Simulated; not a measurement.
# SiB4: a trial structure relaxed, part 2 of 2

Where does this trial cell of SiB4 go when cell and atoms are let free?

DFT PBE, scalar-relativistic, plane waves, PAW.

### Step 4. Relaxation on the finer mesh

The end of the coarse run is made exact in the group found at a tolerance of 0.06 Å and reduced to its primitive cell.

input.yaml

```yaml
crystal:
  lattice:
    - [3.4213820074, 0.0, 0.0]
    - [-1.7106910037, 2.9630037345, 0.0]
    - [0.0, 0.0, 5.4315955662]
  atoms:
    - { symbol: Si, position: [0.0, 0.0, 0.5] }
    - { symbol: B, position: [0.0, 0.0, 0.0] }
    - { symbol: B, position: [0.5, 0.0, 0.0] }
    - { symbol: B, position: [0.0, 0.5, 0.0] }
    - { symbol: B, position: [0.5, 0.5, 0.0] }
basis:
  ecutwfc: 420
kpoints:
  mp_grid: { grid: [12, 12, 8] }
hamiltonian:
  xc: pbe
scf:
  occupations: { method: gaussian, width: 0.1 }
output:
  forces: true
  stress: true
  eigenvalues: true
  write_density: true
  write_potential: true
  elf: true
  volumetric_format: npy
relax:
  adjacent_minimum: "off"
  f_tol: 0.01
  max_steps: 80
  cell: { stress_tol: 0.05 }
```

Command:

```bash
> dft run input.yaml --threads 1 --pin off --max-ram 2560MiB --backend cpu --events-out ev --progress --plain --runs-dir out
```

The log of the run (excerpt; [...] marks lines left out):

```text
Warning: RAYON_NUM_THREADS=1 ignored (pool sized by the plan → 1); use --threads N
[...]
Pseudopotentials: kind: paw
Pseudopotential: Si, paw, valence charge 4, recommended cutoff 420 eV (normal), Si.paw
Pseudopotential: B, paw, valence charge 3, recommended cutoff 420 eV (normal), B.paw
Functional definition: PBE
[...]
Crystal: 5 atoms, lattice volume = 55.063 Å³
Basis set: ecut = 420 eV, 1087 PW (Γ), exchange–correlation on 48×48×80 points (8 copies of the dense FFT grid, shifted against one another)
Bands: 13, of which v1, the nominal top of the filled ones, is band 8 counted from 1 (7 counted from 0)
Symmetry: 24 space group operations
Space group: P6/mmm (ITA 191), of the structure as read, at distance tolerance 3.8e-5 Å
k-points: 95 of 1152
[...]
SCF iter   1: F=—  HF=-1254.507612 eV  |F-HF|=—  |Δ(HF+E_count)|=         —  Δρ=1.31e-2  dr2=2.16e-1  ethr=1.77e-3  ⟨swp⟩=5.7  Hψ=7886  notcnv=0
[...]
       -0.000000       0.001551       0.000000
        0.000000       0.000000      -0.049220
  P = ⅓ Tr σ = -0.0154 GPa (-0.154 kbar)
--- Band table (eV; the first three rows and the last of 95) ---
  k-point 0: bands = ["-9.2678", "-0.8985", "-0.8985", "-0.8033", "-0.7509", "-0.3181", "8.7070", "9.0230", "9.0230", "10.0289", "12.2584", "12.2584", "13.3494"]
[...]
--- Relaxed structure (4 steps of the walk, 4 accepted, 1 SCFs on fresh bases) ---
  F+E_penalty+E_count = -1254.46034004 eV   max|allowed force component| = 4.044e-31 eV/Å   (the final SCF, on the basis selected at the relaxed cell)
  cell:  # Å, volume = 54.4792 Å³
    - [3.4226020236763346, 1.1763359014438974e-33, 0.0]
    - [-1.7113010118381673, 2.964060299547735, 0.0]
    - [0.0, 0.0, 5.370163706683183]
  atoms:
    - { symbol: Si, position: [-2.198866957545074e-37, 1.608611746708759e-86, 0.5] }
    - { symbol: B, position: [4.571887334992641e-37, 1.354150858507543e-36, 0.0] }
    - { symbol: B, position: [0.5, -4.276423536147513e-50, 0.0] }
    - { symbol: B, position: [0.0, 0.5, 0.0] }
    - { symbol: B, position: [0.5, 0.5, 0.0] }
```

It took 47 s on 1 thread of Intel Xeon at 2.50GHz (Skylake/Cascade Lake), shared host; peak memory 0.39 GiB.

Step by step:

```
step  energy from step 1 (eV/cell)  largest force component (eV/Å)  pressure (GPa)  volume (Å³)
   1                        0.0000                          0.0000           -0.39        55.06
   2                       -0.0009                          0.0000           -0.07        54.78
   3                       -0.0013                          0.0000            0.11        54.57
   4                       -0.0015                          0.0000            0.00        54.48
   5                       -0.0008                          0.0000           -0.02        54.48
```

Step 1 is the start. Step 5 repeats the geometry before it on a plane-wave basis chosen anew for that cell, so its energy need not be comparable with the rows above.

|  | before | after | change |
| --- | --- | --- | --- |
| a (Å) | 3.421 | 3.423 | 0.0 % |
| b (Å) | 3.421 | 3.423 | 0.0 % |
| c (Å) | 5.432 | 5.370 | -1.1 % |
| volume (Å³/atom) | 11.01 | 10.90 | -1.1 % |
| shortest distance (Å) | 1.711 | 1.711 | 0.0 % |
| space group (0.01 Å) | P6/mmm | P6/mmm | same |

Forces and stress were held to the start's 24 operations: a distortion of lower symmetry was not tested.

Density in a lattice plane of the grid's cell (edges 3.42 and 5.37 Å, at 0.000 of the third edge), which holds Si and B.

Ten even steps from ' ' (0.04 e/Å³) to '@' (0.87 e/Å³):
```
++**%%%%%%%%%%**==**%%%%%%%%%%**
******++++++****++****++++++****
--------------------------------
::::::......................::::
::::......              ......::
::::::....              ....::::
------::....          ....::----
--------::....      ....::------
  ..::----::..      ..::----::..
    ::----::..      ..::----::  
  ..::----::..      ..::----::..
--------::....      ....::------
------::....          ....::----
::::::....              ....::::
::::......              ......::
::::::......................::::
--------------------------------
******++++++****++****++++++****
++**%%%%%%%%%%**==**%%%%%%%%%%**
::++@@@@@@@@@@++::++@@@@@@@@@@++
```
Columns run along the first of these edges and rows up along the second, over one cell in 16 and 20 even steps from the bottom left corner. Atoms in the plane (fractional): Si at (1.00, 0.50), B at (0.00, 0.00), B at (0.50, 0.00).

ELF in the same plane.

Ten even steps from ' ' (0.02) to '@' (0.85):
```
  ..==##%%##==..  ..==##%%##==..
--==++######++--::--++######++==
++++++++++++++++++++++++++++++++
++====----------------------====
++====--::..............::--====
####**++--::..........::--++**##
%%%%%%%%##++--......--++##%%%%%%
####%%@@@@##++--::--++##@@@@%%##
######@@@@@@##==--==##@@@@@@####
@@%%##@@@@@@##++--++##@@@@@@##%%
######@@@@@@##==--==##@@@@@@####
####%%@@@@##++--::--++##@@@@%%##
%%%%%%%%##++--......--++##%%%%%%
####**++--::..........::--++**##
++====--::..............::--====
++====----------------------====
++++++++++++++++++++++++++++++++
--==++######++--::--++######++==
  ..==##%%##==..  ..==##%%##==..
    --##%%##--      --##%%##--  
```
Columns run along the first of these edges and rows up along the second, over one cell in 16 and 20 even steps from the bottom left corner. Atoms in the plane (fractional): Si at (1.00, 0.50), B at (0.00, 0.00), B at (0.50, 0.00).

Both are smooth fields of the valence electrons: close to the nuclei they are not physical.

Outside the cores ELF peaks at 0.86 beside Si, off the lines to its neighbours, 1.0 Å from Si; 0.77 between the atoms, 1.0 Å from B; 0.77 on the B–B line, 0.9 Å from B.

### Step 5. Variant: occupations.method tetrahedron, n_extra_bands 4, width left out

input.yaml

```yaml
crystal:
  lattice:
    - [3.4226020237, 0.0, 0.0]
    - [-1.7113010118, 2.9640602995, 0.0]
    - [0.0, 0.0, 5.3701637067]
  atoms:
    - { symbol: Si, position: [0.0, 0.0, 0.5] }
    - { symbol: B, position: [0.0, 0.0, 0.0] }
    - { symbol: B, position: [0.5, 0.0, 0.0] }
    - { symbol: B, position: [0.0, 0.5, 0.0] }
    - { symbol: B, position: [0.5, 0.5, 0.0] }
basis:
  ecutwfc: 420
kpoints:
  mp_grid: { grid: [12, 12, 8] }
hamiltonian:
  xc: pbe
scf:
  occupations: { method: tetrahedron }
  n_extra_bands: 4
output:
  forces: true
  eigenvalues: true
  stress: true
```

Command:

```bash
> dft run input.yaml --threads 1 --pin off --max-ram 2560MiB --backend cpu --events-out ev --progress --plain --runs-dir out
```

The log of the run (excerpt; [...] marks lines left out):

```text
Warning: output.forces, output.stress, relax.cell or npt_langevin: where a Kohn–Sham band that disperses or a degenerate level is filled in part under the method tetrahedron, the forces or the stress that this run publishes need not agree with its energy (scf.occupations.method in the [...]
Warning: RAYON_NUM_THREADS=1 ignored (pool sized by the plan → 1); use --threads N
scf.n_extra_bands = 4 over 8 filled bands (N_el = 16.0): the run solves 12 bands
[...]
[... 4 set-up lines as earlier in the session ...]
[...]
Crystal: 5 atoms, lattice volume = 54.479 Å³
Basis set: ecut = 420 eV, 1085 PW (Γ), exchange–correlation on 48×48×72 points (8 copies of the dense FFT grid, shifted against one another)
Bands: 12, of which v1, the nominal top of the filled ones, is band 8 counted from 1 (7 counted from 0)
[... 1 set-up line as earlier in the session ...]
[...]
SCF converged after 7 iterations
Stability not checked: this state was not tested for a lower state beside it, because cold or Methfessel-Paxton smearing, or corrected tetrahedra, fill the levels in a way that the test cannot read (fill_not_monotonic; see scf.lower_state_search)
Free energy (F): -1254.456028 eV
[...]
E sigma→0 (E₀):  -1254.456028 eV
Entropy (-TS):   -0.000087 eV (-0.017 meV/atom)
Fermi energy:    8.006048 eV
[...]
--- Forces (eV/Å), atoms counted from 1 ---
  atom   1  Si    -0.00000000     0.00000000     0.00000000
  atom   2  B      0.00000000     0.00000000     0.00000000
  atom   3  B     -0.00000000     0.00000000    -0.00000000
  atom   4  B      0.00000000     0.00000000     0.00000000
  atom   5  B      0.00000000     0.00000000    -0.00000000
[...]
--- Stress (GPa, compression-positive) ---
       -0.134197      -0.000000      -0.000000
       -0.000000      -0.134197      -0.000000
       -0.000000      -0.000000       0.025051
  P = ⅓ Tr σ = -0.0811 GPa (-0.811 kbar)
--- Band table (eV; the first three rows and the last of 95) ---
  k-point 0: bands = ["-9.3103", "-0.9505", "-0.9505", "-0.8547", "-0.7660", "-0.2935", "8.6716", "8.9818", "8.9818", "10.0371", "12.2878", "12.2878"]
[...]
```

It took 8.7 s on 1 thread of Intel Xeon at 2.50GHz (Skylake/Cascade Lake), shared host; peak memory 0.36 GiB.

| run | ending | energy change | pressure (GPa) | gap (eV) | force (eV/Å) | cycles | time |
| --- | --- | --- | --- | --- | --- | --- | --- |
| step 4 | converged | 0 | 0.0 | 0.00 | 0.00 | - | 47 s |
| variant | converged | -0.2 meV/atom (σ→0) | -0.1 | 0.00 | 0.00 | 7 | 8.7 s |

Changing the smearing and band count leaves the energy as it was (-0.2 meV/atom).

### Step 6. Outcome

What follows sums up all 2 parts. Changes of volume or cell count from the first structure of part 1.

| quantity | value |
| --- | --- |
| symmetry at the end (tolerance 0.05 Å) | space group P6/mmm (No. 191) |
| conventional cell | a = 3.423 Å, b = 3.423 Å, c = 5.370 Å, α = 90.00°, β = 90.00°, γ = 120.00° |
| volume | 10.90 Å³/atom |
| energy over the elements | +1.00 eV/atom |
| gap on the mesh | none (metal) |

In words: The space group P6/mmm (No. 191) is kept, and the volume per atom grows by 33.8 % from the first guess. The formation energy is positive, so the separate elements lie lower. No finished test with a distortion of lower symmetry is shown, so the end may be a saddle point.
